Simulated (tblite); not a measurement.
# C3H9B2ClSi: the cost of one run

The runs use tblite 0.8.0 and PySCF 2.14.0, with density-fitted response routines of our own; the level of theory stands in each step. All values are computed, except where a source is named. Atoms are numbered from 0 throughout.

### 1 The molecule as given

16 atoms, charge 0, multiplicity 1; geometry from: force field or distance geometry start.

Bonds of the start (Å): Cl0–B1 1.83, B1–B2 1.67, B2–C3 1.59, C3–C4 1.55, C4–C5 1.55, C5–Si6 1.87, Si6–B1 1.93, B2–H7 1.19, C3–H8 1.12, C3–H9 1.10, C4–H10 1.11, C4–H11 1.11, C5–H12 1.11, C5–H13 1.11, Si6–H14 1.47, Si6–H15 1.49.

### 2 Relaxing the molecule with GFN2-xTB

The job: settings as JSON, then the geometry in Å.

```
{"job": {"kind": "relax", "xc": "GFN2-xTB", "basis": "xTB"}, "charge": 0, "multiplicity": 1}
Cl    -2.588500     2.491500    -0.671200
B     -1.230100     1.276700    -0.547400
B      0.281700     1.733200    -0.000600
C      1.448800     0.664300     0.107000
C      0.983300    -0.677900     0.739000
C      0.048700    -1.471400    -0.203000
Si    -1.604000    -0.614700    -0.419600
H      0.482000     2.872400     0.274300
H      2.258800     1.087000     0.747900
H      1.868400     0.473800    -0.891000
H      1.882000    -1.299200     0.925900
H      0.485800    -0.502100     1.713900
H     -0.132200    -2.477600     0.237700
H      0.533700    -1.596300    -1.198900
H     -2.297400    -1.094700    -1.617900
H     -2.428300    -0.856000     0.792200
```

The run is started by

```bash
$ OMP_NUM_THREADS=1 python probes_run.py task.json out
```

One launch serves the whole session: the jobs run in the order shown.

Q: Estimate the wall time and peak memory of this first job on 1 thread of Arm Neoverse N1, shared host.

About 1.1 s, with a peak of 0.18 GiB.
